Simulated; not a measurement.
# UHSE06/STO-3G run of CaCl (calcium monochloride)

Aim: the electronic atomisation energy of CaCl (calcium monochloride) at UHSE06/STO-3G, from 3 runs. 

The calculation is run with an electronic-structure code.

41 further runs of the same task are left out: 3 that didn't finish, 38 set aside as unsound or not needed.

## Step 1: The structure to begin with

CaCl: 2 atoms, total charge 0, spin state doublet. SMILES: `[Cl][Ca]`. The shape comes from GFN2-xTB, which is rough for such elements, and wasn't checked as a minimum.

Bond lengths: Cl1–Ca2 2.364 Å.

## Step 2: The energy at UHSE06/STO-3G

The input, job.yaml:

```yaml
crystal:
  periodic: [false, false, false]
  atoms:
    - symbol: Cl
      position_ang: [0.000000, 0.000000, 0.000000]
    - symbol: Ca
      position_ang: [0.000000, 0.000000, 2.364380]
basis:
  gaussian: {orbitals: STO-3G}
magnetization: {spin_polarized: true, initial_magnetization: 1}
hamiltonian: {xc: {name: HSE06}}
accuracy: high
```

Launch:

```sh
$ dft run job.yaml --threads 1 --pin off --max-ram 2610MiB --events-out events.jsonl --progress --plain --runs-dir runs
```

What it wrote:

```text
Warning: RAYON_NUM_THREADS=1 ignored (pool sized by the plan → 1); use --threads N
Functional definition: HSE06
  name "HSE06"
  parameter a = 0.25
  parameter omega = 0.11/bohr
  exchange = pbe_x - a*pbe_x_sr(omega) + a*exact_x_sr(omega)
  correlation = pbe_c
426 factors; integrals over basis functions are off by at most 3.2e-8 eV
61 factors; integrals over basis functions are off by at most 9.7e-10 eV
mean field evaluation 1: about -30629.0119 eV, gradient 6.2e0 eV
mean field evaluation 2: about -30627.6524 eV, gradient 1.4e1 eV
mean field evaluation 4: about -30629.8890 eV, gradient 7.1e-2 eV
mean field evaluation 8: about -30629.9618 eV, gradient 3.2e-3 eV
mean field evaluation 16: about -30629.9618 eV, gradient 2.2e-8 eV
mean field -30629.96180259 eV, -1125.6303345114 hartree, gradient 2.2e-8 eV, S^2 0.751388; 0 other end points of the search recorded, 0 dependent functions left out
reference -30629.96180472 eV, -1125.6303345898 hartree; 19, 18 occupied and 3, 4 virtual orbitals, 426 factors
Total energy: -30629.96180472 eV, -1125.6303345898 hartree
```

Run time: 3.3 s. Hardware: 1 thread of Arm Neoverse V1, shared host; peak memory 0.14 GiB.

## Step 3: The Ca atom at the same level

The input, run.yaml:

```yaml
crystal:
  periodic: [false, false, false]
  atoms:
    - {symbol: Ca, position_ang: [0.000000, 0.000000, 0.000000]}
basis:
  gaussian:
    orbitals: STO-3G
hamiltonian:
  xc: hse06
accuracy: high
```

Run the same way, it converges to -670.54704 Eh (log not shown).

## Step 4: The Cl atom

The input, in.yaml:

```yaml
basis:
  gaussian:
    orbitals: STO-3G
crystal:
  periodic: [false, false, false]
  atoms:
    - {symbol: Cl, position_ang: [0.000000, 0.000000, 0.000000]}
total_charge: 0
magnetization:
  spin_polarized: true
  initial_magnetization: 1
hamiltonian:
  xc: {name: HSE06}
accuracy: high
```

Run the same way, it converges to -454.98149 Eh (log not shown).

## Step 5: What came out

At UHSE06/STO-3G:

| quantity | value |
| --- | --- |
| molecule: total energy | -1125.63033 Eh |
| molecule: ⟨S²⟩ | 0.751 |
| Ca atom: total energy | -670.54704 Eh |
| Cl atom: total energy | -454.98149 Eh |
| Cl atom: ⟨S²⟩ | 0.750 |
| electronic atomisation energy | 2.770 eV |

Taking the molecule apart into free atoms costs 2.77 eV (267 kJ/mol), before zero-point energy and without spin-orbit coupling. In a minimal basis such a difference can be off by several eV, whatever the method.
